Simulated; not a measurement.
# ZnO₂ with one O vacancy: a line through a two-coordinate scan

Aim: follow the energy of ZnO₂ with one O vacancy (11 atoms in the cell) along one coordinate, path of O11 from its site (0) to the vacancy (1), 1.494 Å, with the other held at shift of O11 across the path, along [2 1 -1] = 0.375 Å.

Program: an electronic-structure code. Level of theory: DFT PBE, scalar-relativistic, plane waves, PAW. These are calculated values, not measurements.

20 further runs of the same task are left out: 20 set aside as unsound or not needed.

## 1. The starting structure

The structure is cubic, space group Pa-3 (No. 205). Conventional cell: a = 4.949 Å, b = 4.949 Å, c = 4.949 Å, α = 90.00°, β = 90.00°, γ = 90.00°. Around Zn (site symmetry -3) lie 6 O at 2.13 Å. O (site symmetry 3) is surrounded by 1 O at 1.49 Å and 3 Zn at 2.13 Å.

As a file:

```cif
data_structure
_symmetry_space_group_name_H-M 'P 1'
_symmetry_Int_Tables_number 1
_cell_length_a 4.9489
_cell_length_b 4.9489
_cell_length_c 4.9489
_cell_angle_alpha 90.000
_cell_angle_beta 90.000
_cell_angle_gamma 90.000
_cell_volume 121.21
loop_
_atom_site_label
_atom_site_type_symbol
_atom_site_fract_x
_atom_site_fract_y
_atom_site_fract_z
_atom_site_occupancy
Zn1 Zn 0.00000 0.50000 0.50000 1
Zn2 Zn 0.50000 0.50000 0.00000 1
Zn3 Zn 0.50000 0.00000 0.50000 1
Zn4 Zn 0.00000 0.00000 0.00000 1
O1 O 0.41284 0.08716 0.91284 1
O2 O 0.08716 0.91284 0.41284 1
O3 O 0.91284 0.41284 0.08716 1
O4 O 0.58716 0.58716 0.58716 1
O5 O 0.41284 0.41284 0.41284 1
O6 O 0.08716 0.58716 0.91284 1
O7 O 0.91284 0.08716 0.58716 1
O8 O 0.58716 0.91284 0.08716 1
```

It goes back to an entry of the Materials Project, which need not be the stable form.

This cell was relaxed beforehand with the same method: volume 10.10 Å³/atom, gap on the mesh 2.21 eV.

## 2. Plan of the line

Atoms count from 1 in the order of the input.

An atom moved over a plane that holds its own site and a neighbouring vacancy.

First coordinate, path of O11 from its site (0) to the vacancy (1), 1.494 Å: 11 values from −0.125 to 1.125. Second coordinate, shift of O11 across the path, along [2 1 -1]: 9 values from −0.500 Å.

Nothing else is relaxed (all other atoms held at the sites of the perfect crystal). Points are written as (first, second).

## 3. Point (−0.125, 0.375 Å)

Contents of input.yaml:

```yaml
crystal:
  lattice:
    - [4.948933849, 0.0, 0.0]
    - [0.0, 4.948933849, 0.0]
    - [0.0, 0.0, 4.948933849]
  atoms:
    - { symbol: Zn, position: [0.0, 0.5, 0.5] }
    - { symbol: Zn, position: [0.5, 0.5, 0.0] }
    - { symbol: Zn, position: [0.5, 0.0, 0.5] }
    - { symbol: Zn, position: [0.0, 0.0, 0.0] }
    - { symbol: O, position: [0.0871646303, 0.9128353697, 0.4128353697] }
    - { symbol: O, position: [0.9128353697, 0.4128353697, 0.0871646303] }
    - { symbol: O, position: [0.5871646303, 0.5871646303, 0.5871646303] }
    - { symbol: O, position: [0.4128353697, 0.4128353697, 0.4128353697] }
    - { symbol: O, position: [0.0871646303, 0.5871646303, 0.9128353697] }
    - { symbol: O, position: [0.9128353697, 0.0871646303, 0.5871646303] }
    - { symbol: O, position: [0.6708249151, 0.9219787757, 0.0780212243] }
basis:
  ecutwfc: 420
kpoints:
  mp_grid: { grid: [4, 4, 4] }
hamiltonian:
  xc: pbe
scf:
  occupations: { method: gaussian, width: 0.05 }
output:
  forces: true
  stress: true
  eigenvalues: true
```

Command:

```console
dft run input.yaml --threads 4 --pin off --max-ram 8192MiB --backend cpu --events-out ev --progress --plain --runs-dir out
```

Output, shortened:

```text
Warning: RAYON_NUM_THREADS=4 ignored (pool sized by the plan → 4); use --threads N
[...]
Pseudopotentials: kind: paw
Pseudopotential: Zn, paw, valence charge 12, recommended cutoff 420 eV (normal), Zn.paw
Pseudopotential: O, paw, valence charge 6, recommended cutoff 420 eV (normal), O.paw
Functional definition: PBE
[...]
Crystal: 11 atoms, lattice volume = 121.209 Å³
Basis set: ecut = 420 eV, 2373 PW (Γ), exchange–correlation on 72×72×72 points (8 copies of the dense FFT grid, shifted against one another)
Bands: 56, of which v1, the nominal top of the filled ones, is band 45 counted from 1 (44 counted from 0)
Symmetry: 1 space group operations
Space group: P1 (ITA 1), of the structure as read, at distance tolerance 4.9e-5 Å
k-points: 36 of 64 (time reversal used)
[...]
SCF iter   1: F=—  HF=-17237.363915 eV  |F-HF|=—  |Δ(HF+E_count)|=         —  Δρ=5.65e-3  dr2=2.55e-2  ethr=1.77e-3  ⟨swp⟩=6.1  Hψ=7436  notcnv=0  defer=15
[...]
SCF iter   9: F=-17237.363601 eV  HF=-17237.363601 eV  |F-HF|=1.17e-8  |Δ(HF+E_count)|=   1.70e-7  Δρ=4.67e-6  dr2=2.23e-8  ethr=1.11e-10  ⟨swp⟩=8.9  Hψ=7801  notcnv=0
[...]
SCF converged after 9 iterations
Free energy (F): -17237.363601 eV
[...]
E sigma→0 (E₀):  -17237.363601 eV
Fermi energy:    7.944643 eV
[...]
--- Forces (eV/Å), atoms counted from 1 ---
  atom   1  Zn    -0.16915924     0.09364484    -0.13631463
  atom   2  Zn     0.77732043     1.30921149     0.38240351
  atom   3  Zn     0.76042126    -0.43352922    -1.31778395
  atom   4  Zn     2.36223824     0.58730252    -0.58977560
  atom   5  O      1.04013381     0.12653553     0.44792316
  atom   6  O      0.38405149    -0.12413622    -0.14142747
  atom   7  O     -0.24443303    -0.04872236     0.37051928
  atom   8  O     -0.07568562    -0.38289746    -0.02400229
[...]
--- Stress (GPa, compression-positive) ---
        4.801762       2.280495      -2.248511
        2.280495      -2.230036       0.496886
       -2.248510       0.496887      -2.514463
  P = ⅓ Tr σ = 0.0191 GPa (0.191 kbar)
--- Band table (eV; the first three rows and the last of 36) ---
[...]
```

Run time: 4.7 s. Hardware: 4 threads of Intel Xeon 6975P-C (Granite Rapids), shared host; peak memory 0.56 GiB.

## 4. The run at (0.000, 0.375 Å)

Edit input.yaml of step 3 so:

```diff
@@ -16,3 +16,3 @@
     - { symbol: O, position: [0.9128353697, 0.0871646303, 0.5871646303] }
-    - { symbol: O, position: [0.6708249151, 0.9219787757, 0.0780212243] }
+    - { symbol: O, position: [0.6490337575, 0.9437699333, 0.0562300667] }
 basis:
```

Command:

```console
dft run input.yaml --threads 4 --pin off --max-ram 8192MiB --backend cpu --events-out ev --progress --plain --runs-dir out
```

Output, shortened:

```text
Warning: RAYON_NUM_THREADS=4 ignored (pool sized by the plan → 4); use --threads N
[...]
[... 4 set-up lines as earlier in the session ...]
[...]
Crystal: 11 atoms, lattice volume = 121.209 Å³
Basis set: ecut = 420 eV, 2373 PW (Γ), exchange–correlation on 72×72×72 points (8 copies of the dense FFT grid, shifted against one another)
Bands: 56, of which v1, the nominal top of the filled ones, is band 45 counted from 1 (44 counted from 0)
[... 2 set-up lines as earlier in the session ...]
k-points: 36 of 64 (time reversal used)
[...]
SCF iter   9: F=-17237.763210 eV  HF=-17237.763210 eV  |F-HF|=1.45e-9  |Δ(HF+E_count)|=   1.22e-7  Δρ=3.53e-6  dr2=1.76e-8  ethr=1.11e-10  ⟨swp⟩=8.7  Hψ=7671  notcnv=0
[...]
SCF converged after 9 iterations
Free energy (F): -17237.763210 eV
[...]
E sigma→0 (E₀):  -17237.763210 eV
Fermi energy:    7.979378 eV
[...]
--- Forces (eV/Å), atoms counted from 1 ---
  atom   1  Zn    -0.14403147     0.05396420    -0.10827173
  atom   2  Zn     0.71159164     1.09645453     0.30805950
  atom   3  Zn     0.70445561    -0.33870563    -1.10659472
  atom   4  Zn     1.10846228     0.07773384    -0.09176793
  atom   5  O      0.83405038     0.10899113     0.18985304
  atom   6  O      0.31154735     0.06621544    -0.09617189
  atom   7  O     -0.22773648     0.03180654     0.26523582
  atom   8  O     -0.07314897    -0.36221833    -0.03055133
[...]
--- Stress (GPa, compression-positive) ---
        2.051375       2.019486      -2.013986
        2.019487      -3.453746       1.332361
       -2.013984       1.332363      -3.688452
  P = ⅓ Tr σ = -1.6969 GPa (-16.969 kbar)
--- Band table (eV; the first three rows and the last of 36) ---
[...]
```

Wall time 4.7 s (4 threads of Intel Xeon 6975P-C (Granite Rapids), shared host); peak memory 0.56 GiB.

## 5. Grid point (0.125, 0.375 Å)

Edit input.yaml of step 4 so:

```diff
@@ -16,3 +16,3 @@
     - { symbol: O, position: [0.9128353697, 0.0871646303, 0.5871646303] }
-    - { symbol: O, position: [0.6490337575, 0.9437699333, 0.0562300667] }
+    - { symbol: O, position: [0.6272425999, 0.9655610909, 0.0344389091] }
 basis:
```

Command:

```console
dft run input.yaml --threads 4 --pin off --max-ram 8192MiB --backend cpu --events-out ev --progress --plain --runs-dir out
```

Output, shortened:

```text
Warning: RAYON_NUM_THREADS=4 ignored (pool sized by the plan → 4); use --threads N
[...]
[... 4 set-up lines as earlier in the session ...]
[...]
Crystal: 11 atoms, lattice volume = 121.209 Å³
Basis set: ecut = 420 eV, 2373 PW (Γ), exchange–correlation on 72×72×72 points (8 copies of the dense FFT grid, shifted against one another)
Bands: 56, of which v1, the nominal top of the filled ones, is band 45 counted from 1 (44 counted from 0)
[... 2 set-up lines as earlier in the session ...]
k-points: 36 of 64 (time reversal used)
[...]
SCF iter   9: F=-17238.032585 eV  HF=-17238.032585 eV  |F-HF|=6.55e-10  |Δ(HF+E_count)|=   4.57e-8  Δρ=3.08e-6  dr2=1.61e-8  ethr=1.11e-10  ⟨swp⟩=7.6  Hψ=7201  notcnv=0
[...]
SCF converged after 9 iterations
Free energy (F): -17238.032585 eV
[...]
E sigma→0 (E₀):  -17238.032585 eV
Fermi energy:    8.017959 eV
[...]
--- Forces (eV/Å), atoms counted from 1 ---
  atom   1  Zn    -0.12037581     0.01938404    -0.08237213
  atom   2  Zn     0.62009684     0.79476912     0.21305363
  atom   3  Zn     0.61890248    -0.22952036    -0.80493050
  atom   4  Zn     0.00728953    -0.17009293     0.14910654
  atom   5  O      0.68469331     0.09664274    -0.03131960
  atom   6  O      0.25525662     0.20335228    -0.05385016
  atom   7  O     -0.20731363     0.10883388     0.17339975
  atom   8  O     -0.06365824    -0.33569891    -0.03961800
[...]
--- Stress (GPa, compression-positive) ---
       -0.683712       2.218186      -2.228269
        2.218187      -4.339634       2.053352
       -2.228268       2.053353      -4.493550
  P = ⅓ Tr σ = -3.1723 GPa (-31.723 kbar)
--- Band table (eV; the first three rows and the last of 36) ---
[...]
```

It took 4.5 s on 4 threads of Intel Xeon 6975P-C (Granite Rapids), shared host; peak memory 0.57 GiB.

## 6. Grid point (0.250, 0.375 Å)

Edit input.yaml of step 5 so:

```diff
@@ -16,3 +16,3 @@
     - { symbol: O, position: [0.9128353697, 0.0871646303, 0.5871646303] }
-    - { symbol: O, position: [0.6272425999, 0.9655610909, 0.0344389091] }
+    - { symbol: O, position: [0.6054514424, 0.9873522485, 0.0126477515] }
 basis:
```

Command:

```console
dft run input.yaml --threads 4 --pin off --max-ram 8192MiB --backend cpu --events-out ev --progress --plain --runs-dir out
```

Output, shortened:

```text
Warning: RAYON_NUM_THREADS=4 ignored (pool sized by the plan → 4); use --threads N
[...]
[... 4 set-up lines as earlier in the session ...]
[...]
Crystal: 11 atoms, lattice volume = 121.209 Å³
Basis set: ecut = 420 eV, 2373 PW (Γ), exchange–correlation on 72×72×72 points (8 copies of the dense FFT grid, shifted against one another)
Bands: 56, of which v1, the nominal top of the filled ones, is band 45 counted from 1 (44 counted from 0)
[... 2 set-up lines as earlier in the session ...]
k-points: 36 of 64 (time reversal used)
[...]
SCF iter   8: F=-17238.182094 eV  HF=-17238.182094 eV  |F-HF|=2.73e-8  |Δ(HF+E_count)|=   6.17e-7  Δρ=8.71e-6  dr2=9.44e-8  ethr=1.11e-10  ⟨swp⟩=5.4  Hψ=8512  notcnv=0
[...]
SCF converged after 8 iterations
Free energy (F): -17238.182094 eV
[...]
E sigma→0 (E₀):  -17238.182094 eV
Fermi energy:    8.053374 eV
[...]
--- Forces (eV/Å), atoms counted from 1 ---
  atom   1  Zn    -0.09767113    -0.01055128    -0.05801767
  atom   2  Zn     0.50657600     0.40037182     0.09882037
  atom   3  Zn     0.50645613    -0.10803193    -0.41076057
  atom   4  Zn    -0.70887522    -0.20443120     0.18205731
  atom   5  O      0.57796183     0.08019314    -0.22377531
  atom   6  O      0.21320215     0.29698116    -0.01190728
  atom   7  O     -0.18089454     0.18142989     0.09139405
  atom   8  O     -0.04544072    -0.30091779    -0.05121954
[...]
--- Stress (GPa, compression-positive) ---
       -2.858482       2.726019      -2.770364
        2.726022      -4.979368       2.634175
       -2.770359       2.634177      -5.030780
  P = ⅓ Tr σ = -4.2895 GPa (-42.895 kbar)
--- Band table (eV; the first three rows and the last of 36) ---
[...]
```

Run time: 4.7 s. Hardware: 4 threads of Intel Xeon 6975P-C (Granite Rapids), shared host; peak memory 0.57 GiB.

## 7. The run at (0.375, 0.375 Å)

Edit input.yaml of step 6 so:

```diff
@@ -16,3 +16,3 @@
     - { symbol: O, position: [0.9128353697, 0.0871646303, 0.5871646303] }
-    - { symbol: O, position: [0.6054514424, 0.9873522485, 0.0126477515] }
+    - { symbol: O, position: [0.5836602848, 1.009143406, -0.009143406] }
 basis:
```

Command:

```console
dft run input.yaml --threads 4 --pin off --max-ram 8192MiB --backend cpu --events-out ev --progress --plain --runs-dir out
```

Output, shortened:

```text
Warning: RAYON_NUM_THREADS=4 ignored (pool sized by the plan → 4); use --threads N
[...]
[... 4 set-up lines as earlier in the session ...]
[...]
Crystal: 11 atoms, lattice volume = 121.209 Å³
Basis set: ecut = 420 eV, 2373 PW (Γ), exchange–correlation on 72×72×72 points (8 copies of the dense FFT grid, shifted against one another)
Bands: 56, of which v1, the nominal top of the filled ones, is band 45 counted from 1 (44 counted from 0)
[... 2 set-up lines as earlier in the session ...]
k-points: 36 of 64 (time reversal used)
[...]
SCF iter   8: F=-17238.250618 eV  HF=-17238.250618 eV  |F-HF|=3.17e-9  |Δ(HF+E_count)|=   3.73e-7  Δρ=7.14e-6  dr2=5.86e-8  ethr=1.11e-10  ⟨swp⟩=4.8  Hψ=8365  notcnv=0
[...]
SCF converged after 8 iterations
Free energy (F): -17238.250618 eV
[...]
E sigma→0 (E₀):  -17238.250618 eV
Fermi energy:    8.077378 eV
[...]
--- Forces (eV/Å), atoms counted from 1 ---
  atom   1  Zn    -0.07559758    -0.03684937    -0.03454000
  atom   2  Zn     0.37581545    -0.06253661    -0.03124475
  atom   3  Zn     0.37232028     0.02265700     0.05047235
  atom   4  Zn    -0.98296264    -0.11088334     0.09229377
  atom   5  O      0.50177160     0.05558834    -0.38930128
  atom   6  O      0.18425525     0.35356354     0.03097502
  atom   7  O     -0.14730812     0.24914166     0.01568085
  atom   8  O     -0.01935644    -0.25349382    -0.06836311
[...]
--- Stress (GPa, compression-positive) ---
       -4.253091       3.248028      -3.355341
        3.248031      -5.408772       2.987157
       -3.355336       2.987159      -5.352514
  P = ⅓ Tr σ = -5.0048 GPa (-50.048 kbar)
--- Band table (eV; the first three rows and the last of 36) ---
[...]
```

Run time: 4.6 s. Hardware: 4 threads of Intel Xeon 6975P-C (Granite Rapids), shared host; peak memory 0.57 GiB.

## 8. The line in numbers

```
path of O11 from its site (0) to the vacancy (1), 1.494 Å  step  energy (eV)  slope (eV per unit fraction)  pressure (GPa)  band gap on the k-mesh (eV)  largest force on an atom (eV/Å)
                                                   −0.125     3         0.93                          −3.7            0.02                         1.20                             6.45
                                                    0.000     4         0.53                          −2.7           −1.70                         1.31                             4.71
                                                    0.125     5         0.26                          −1.6           −3.17                         1.39                             3.19
                                                    0.250     6         0.11                          −0.8           −4.29                         1.47                             2.10
                                                    0.375     7        0.045                          −0.3           −5.00                         1.53                             1.44
                                                    0.500     –        0.015                          −0.2           −5.32                         1.56                             1.13
                                                    0.625     –         0.00                          −0.1           −5.24                         1.56                             1.04
                                                    0.750     –        0.010                           0.2           −4.79                         1.52                             1.24
                                                    0.875     –         0.07                           0.8           −4.00                         1.44                             1.47
                                                    1.000     –         0.23                           1.7           −2.93                         1.33                             2.04
                                                    1.125     –         0.50                           2.6           −1.64                         1.22                             2.76
```

Energies count from the lowest point of the line. Rows without a step come from runs not printed here or follow by symmetry. Slopes come from the forces (and the stress, where the cell changes), not from differences of energies.

Along the line the energy is lowest at 0.625. Energies and slopes round the minimum, fitted together, put the minimum at 0.6562, with a curvature of about 1.9 eV per (unit fraction)². The highest point computed, at −0.125, lies 0.93 eV above the lowest. This is one cut through a surface in two coordinates; the map's lowest point lies off it.

These are semilocal Kohn-Sham gaps, which aren't the measured quantity. Such gaps usually fall short of the measured ones.
